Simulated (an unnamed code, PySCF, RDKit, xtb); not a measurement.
# Which structure has the formula CH5BClLiSi?, part 3 of 3

Only the formula CH5BClLiSi is given. Aim: find the structure of lowest free energy at 400 K, then its properties.

xtb, the unnamed code and PySCF; isolated molecules. Earlier steps stand in the parts before.

### 16 Electronic excitations (TD-CAM-B3LYP/def2-SVPD)

An in-house driver calls PySCF's response routines at TD-CAM-B3LYP/def2-SVPD; it has no typed input.

The program printed:

```text
coarse grid: 9600 points
cycle   1  E = -822.7777686728  dE =  2.125e-01  |g| = 4.517e-01  |ddm| = 3.562e+00
cycle   2  E = -822.7840287735  dE = -6.260e-03  |g| = 4.390e-01  |ddm| = 1.220e+00
cycle   3  E = -822.8393557415  dE = -5.533e-02  |g| = 4.629e-02  |ddm| = 5.908e-01
cycle   4  E = -822.8398618930  dE = -5.062e-04  |g| = 2.616e-02  |ddm| = 9.870e-02
cycle   5  E = -822.8400681259  dE = -2.062e-04  |g| = 2.091e-03  |ddm| = 4.175e-02
cycle   6  E = -822.8400703772  dE = -2.251e-06  |g| = 9.023e-04  |ddm| = 5.843e-03
final grid: 83800 points
cycle   7  E = -822.9308779686  dE = -4.672e-05  |g| = 4.052e-03  |ddm| = 5.103e-02
cycle   8  E = -822.9308789665  dE = -9.979e-07  |g| = 3.824e-03  |ddm| = 1.230e-02
cycle   9  E = -822.9308827918  dE = -3.825e-06  |g| = 5.411e-04  |ddm| = 5.040e-03
cycle  10  E = -822.9308828772  dE = -8.538e-08  |g| = 1.783e-04  |ddm| = 9.459e-04
cycle  11  E = -822.9308828892  dE = -1.203e-08  |g| = 4.228e-05  |ddm| = 4.073e-04
cycle  12  E = -822.9308828900  dE = -7.797e-10  |g| = 7.897e-06  |ddm| = 1.027e-04
converged SCF energy = -822.9308828900

Static polarisability (au): isotropic 80.666, principal 66.760 78.530 96.707

Singlet excitations
state   eV       nm        f      main configurations
  1   4.8380    256.3   0.16063   H->L+1 0.55, H->L 0.39
  2   5.2123    237.9   0.04145   H->L 0.56, H->L+1 0.36
  3   5.8460    212.1   0.04737   H->L+2 0.85
  4   6.1044    203.1   0.01088   H-1->L+1 0.56, H-1->L 0.24
  5   6.3596    195.0   0.06384   H->L+5 0.48, H->L+3 0.26, H->L+9 0.10
  6   6.5908    188.1   0.02844   H->L+3 0.52, H->L+5 0.16, H->L+4 0.14
  7   6.7131    184.7   0.01374   H-2->L+1 0.41, H-3->L+1 0.15, H-2->L 0.12
  8   6.9906    177.4   0.02478   H-1->L 0.54, H-1->L+1 0.25

Triplet excitations (Tamm-Dancoff, eV): 3.6269 5.0370 5.4662
```

The roots found:

```
excited state  energy (eV)  strength
            1        4.838    0.1606
            2        5.212    0.0415
            3        5.846    0.0474
            4        6.104    0.0109
            5        6.360    0.0638
            6        6.591    0.0284
            7        6.713    0.0137
            8        6.991    0.0248
```

### 17 NMR shieldings (GIAO PBE0/pcSseg-1)

An in-house driver calls PySCF's response routines at GIAO PBE0/pcSseg-1; it has no typed input.

The program printed:

```text
coarse grid: 9600 points
cycle   1  E = -822.7346050716  dE =  1.900e-01  |g| = 5.010e-01  |ddm| = 2.660e+00
cycle   2  E = -822.6773051538  dE =  5.730e-02  |g| = 6.582e-01  |ddm| = 1.208e+00
cycle   3  E = -822.8068869094  dE = -1.296e-01  |g| = 6.545e-02  |ddm| = 7.710e-01
cycle   4  E = -822.8078179354  dE = -9.310e-04  |g| = 3.448e-02  |ddm| = 9.946e-02
cycle   5  E = -822.8081315537  dE = -3.136e-04  |g| = 6.059e-03  |ddm| = 3.837e-02
cycle   6  E = -822.8081423163  dE = -1.076e-05  |g| = 2.167e-03  |ddm| = 9.388e-03
cycle   7  E = -822.8081436050  dE = -1.289e-06  |g| = 2.474e-04  |ddm| = 2.340e-03
final grid: 83800 points
cycle   8  E = -822.8229516515  dE = -5.965e-05  |g| = 6.428e-03  |ddm| = 2.142e-02
cycle   9  E = -822.8229426655  dE =  8.986e-06  |g| = 8.555e-03  |ddm| = 1.392e-02
cycle  10  E = -822.8229629204  dE = -2.025e-05  |g| = 9.884e-04  |ddm| = 8.062e-03
cycle  11  E = -822.8229631611  dE = -2.406e-07  |g| = 3.076e-04  |ddm| = 1.228e-03
cycle  12  E = -822.8229631918  dE = -3.078e-08  |g| = 6.509e-05  |ddm| = 3.903e-04
cycle  13  E = -822.8229631932  dE = -1.319e-09  |g| = 1.498e-05  |ddm| = 9.500e-05
cycle  14  E = -822.8229631932  dE = -6.685e-11  |g| = 2.809e-06  |ddm| = 2.241e-05
converged SCF energy = -822.8229631932

GIAO shielding tensors (ppm)
atom      isotropic    diamagn.    paramagn.     s11        s22        s33       span
  0 C      105.368     260.325    -154.957     11.327    113.538    191.240    179.913
  1 B       56.354     192.938    -136.584    -20.560     58.803    130.817    151.377
  2 Cl     979.952    1149.067    -169.115    838.736   1040.603   1060.517    221.781
  3 Li      90.364     101.745     -11.381     83.630     90.484     96.977     13.347
  4 Si     351.266     877.545    -526.279    285.836    372.329    395.633    109.797
  5 H       26.922      30.141      -3.219     24.876     27.158     28.733      3.857
  6 H       25.932      30.526      -4.595     20.560     27.096     30.140      9.580
  7 H       25.239      28.687      -3.448     22.181     25.974     27.562      5.381
  8 H       25.646      27.222      -1.576     21.855     24.168     30.914      9.059
  9 H       25.246      27.758      -2.512     21.301     24.161     30.275      8.974
```

Isotropic shieldings (absolute, not shifts):

```
atoms  shielding (ppm)
   C1            105.4
   B2             56.4
  Cl3            980.0
  Li4             90.4
  Si5            351.3
   H6            26.92
   H7            25.93
   H8            25.24
   H9            25.65
  H10            25.25
```

### 18 The cation at the same geometry (PBE0/def2-TZVPD)

input.yaml

```yaml
crystal:
  periodic: [false, false, false]
  atoms:
    - {symbol: C, position_ang: [-0.003392, -1.176378, -0.271651]}
    - {symbol: B, position_ang: [1.160703, -0.558404, 0.408939]}
    - {symbol: Cl, position_ang: [-2.595172, 0.320173, 1.035866]}
    - {symbol: Li, position_ang: [-0.575793, -0.497418, 1.713785]}
    - {symbol: Si, position_ang: [-1.563861, -0.392781, -0.802362]}
    - {symbol: H, position_ang: [0.142910, -2.150692, -0.778459]}
    - {symbol: H, position_ang: [0.984300, 0.459873, 1.119965]}
    - {symbol: H, position_ang: [2.278119, -1.041700, 0.464207]}
    - {symbol: H, position_ang: [-2.558219, -1.320309, -1.439004]}
    - {symbol: H, position_ang: [-1.526883, 0.897713, -1.569396]}
basis:
  gaussian:
    orbitals: def2-TZVPD
total_charge: 1
magnetization:
  spin_polarized: true
  initial_magnetization: 1
hamiltonian:
  xc: {name: PBE0}
```

Launch:

```
dft run input.yaml --threads 2 --pin off --max-ram 4350MiB --events-out events.jsonl --progress --plain --runs-dir runs
```

The program printed, shortened:

```text
Warning: RAYON_NUM_THREADS=2 ignored (pool sized by the plan → 2); use --threads N
[... 2 set-up lines as earlier in the session ...]
[...]
1363 factors; their error is unknown
[...]
mean field -22384.13495129 eV, -822.6017869483 hartree, gradient 3.0e-5 eV, S^2 0.754789; 0 other end points of the search recorded, 0 dependent functions left out
reference -22384.13500222 eV, -822.6017888200 hartree; 25, 24 occupied and 200, 201 virtual orbitals, 1363 factors
Total energy: -22384.13500222 eV, -822.6017888200 hartree
```

Wall time 10 s (2 threads of Arm Neoverse V2, shared host); peak memory 0.79 GiB.

Difference from the parent: 8.52 eV.

### 19 The anion at the same geometry (PBE0/def2-TZVPD)

input.yaml

```yaml
crystal:
  periodic: [false, false, false]
  atoms:
    - symbol: C
      position_ang: [-0.003392, -1.176378, -0.271651]
    - symbol: B
      position_ang: [1.160703, -0.558404, 0.408939]
    - symbol: Cl
      position_ang: [-2.595172, 0.320173, 1.035866]
    - symbol: Li
      position_ang: [-0.575793, -0.497418, 1.713785]
    - symbol: Si
      position_ang: [-1.563861, -0.392781, -0.802362]
    - symbol: H
      position_ang: [0.142910, -2.150692, -0.778459]
    - symbol: H
      position_ang: [0.984300, 0.459873, 1.119965]
    - symbol: H
      position_ang: [2.278119, -1.041700, 0.464207]
    - symbol: H
      position_ang: [-2.558219, -1.320309, -1.439004]
    - symbol: H
      position_ang: [-1.526883, 0.897713, -1.569396]
basis:
  gaussian: {orbitals: def2-TZVPD}
magnetization: {spin_polarized: true, initial_magnetization: 1}
total_charge: -1
hamiltonian: {xc: {name: PBE0}}
scf: {lower_state_search: "off"}
```

Launch:

```
dft run input.yaml --threads 2 --pin off --max-ram 4350MiB --events-out events.jsonl --progress --plain --runs-dir runs
```

The program printed, shortened:

```text
Warning: RAYON_NUM_THREADS=2 ignored (pool sized by the plan → 2); use --threads N
[... 2 set-up lines as earlier in the session ...]
[...]
1363 factors; their error is unknown
[...]
mean field -22392.66642641 eV, -822.9153128762 hartree, gradient 9.5e-6 eV, S^2 0.750272; 0 other end points of the search recorded, 0 dependent functions left out
reference -22392.66649189 eV, -822.9153152825 hartree; 26, 25 occupied and 199, 200 virtual orbitals, 1363 factors
Total energy: -22392.66649189 eV, -822.9153152825 hartree
Checks for a lower state left out: stability, starts, cluster_reference, orbital_swaps, neighbouring_geometries, increment
```

Wall time 8.1 s (2 threads of Arm Neoverse V2, shared host); peak memory 0.7 GiB.

Parent less the species with the added electron: 0.01 eV.

### 20 The triplet at the same geometry (PBE0/def2-TZVPD)

input.yaml: that of step 19 with these lines changed.

```diff
@@ -24,6 +24,8 @@
 basis:
-  gaussian: {orbitals: def2-TZVPD}
-magnetization: {spin_polarized: true, initial_magnetization: 1}
-total_charge: -1
-hamiltonian: {xc: {name: PBE0}}
-scf: {lower_state_search: "off"}
+  gaussian:
+    orbitals: def2-TZVPD
+magnetization:
+  spin_polarized: true
+  initial_magnetization: 2
+hamiltonian:
+  xc: pbe0
```

Launch:

```
dft run input.yaml --threads 2 --pin off --max-ram 4350MiB --events-out events.jsonl --progress --plain --runs-dir runs
```

The program printed, shortened:

```text
Warning: RAYON_NUM_THREADS=2 ignored (pool sized by the plan → 2); use --threads N
[... 2 set-up lines as earlier in the session ...]
[...]
1363 factors; their error is unknown
[...]
mean field -22389.19491308 eV, -822.7877371143 hartree, gradient 4.4e-5 eV, S^2 2.007094; 0 other end points of the search recorded, 0 dependent functions left out
reference -22389.19498051 eV, -822.7877395924 hartree; 26, 24 occupied and 199, 201 virtual orbitals, 1363 factors
Total energy: -22389.19498051 eV, -822.7877395924 hartree
```

Wall time 10 s (2 threads of Arm Neoverse V2, shared host); peak memory 0.78 GiB.

It lies 3.46 eV above the singlet.

### 21 Outcome

This closing draws on all 3 parts.

| quantity | value |
| --- | --- |
| lowest structure found | [H]1[BH]2[CH]3[SiH2][Cl][Li]123 ‡, singlet, C1 |
| next finalist | [H]1[SiH2][CH]2[BH]3[Cl][Li]132 ‡, singlet, 3.0 kcal/mol higher in G |
| share at equilibrium, among the finalists | 97.4 % |
| funnel | 71 starts, 50 minima at GFN2-xTB, 16 screening runs, 4 rescued, 6 relaxed, 4 ranked |
| harmonic wavenumbers, lowest and highest (PBE-D3(BJ)/def2-SVP) | 90 and 3055 cm⁻¹ |
| rotational constants, same geometry | 0.1939, 0.08189, 0.06161 cm⁻¹ |
| dipole moment (PBE0/def2-TZVPD) | 2.53 D |
| HOMO energy (PBE0/def2-TZVPD) | -6.68 eV |
| LUMO energy (PBE0/def2-TZVPD) | -1.03 eV |
| HOMO–LUMO gap (PBE0/def2-TZVPD) | 5.64 eV |
| lowest excitation (TD-CAM-B3LYP/def2-SVPD) | 4.84 eV (f = 0.161) |
| lowest triplet excitation, same level, Tamm-Dancoff | 3.63 eV |
| vertical ionisation energy | 8.52 eV |
| vertical electron affinity | 0.01 eV |
| vertical triplet less singlet | +3.46 eV |

What this shows: The search ends on `[H]1[BH]2[CH]3[SiH2][Cl][Li]123` ‡. The margin, 3.0 kcal/mol, is modest. PBE-D3(BJ)/def2-SVP, HF/def2-SVP and MP2/def2-SVP already put its bonding pattern lowest among the structures in one piece. Lowest found is not proven lowest: the search is finite, and each finalist counts with one conformer. Patterns outside the rules of the enumeration were met only by chance. Bonds to the alkali or alkaline-earth atom are largely ionic, and its place along soft bends is ill-defined.

‡ marks the bonded skeleton alone, with all bonds drawn single: no Lewis structure was assigned that passes a check against the bond lengths.
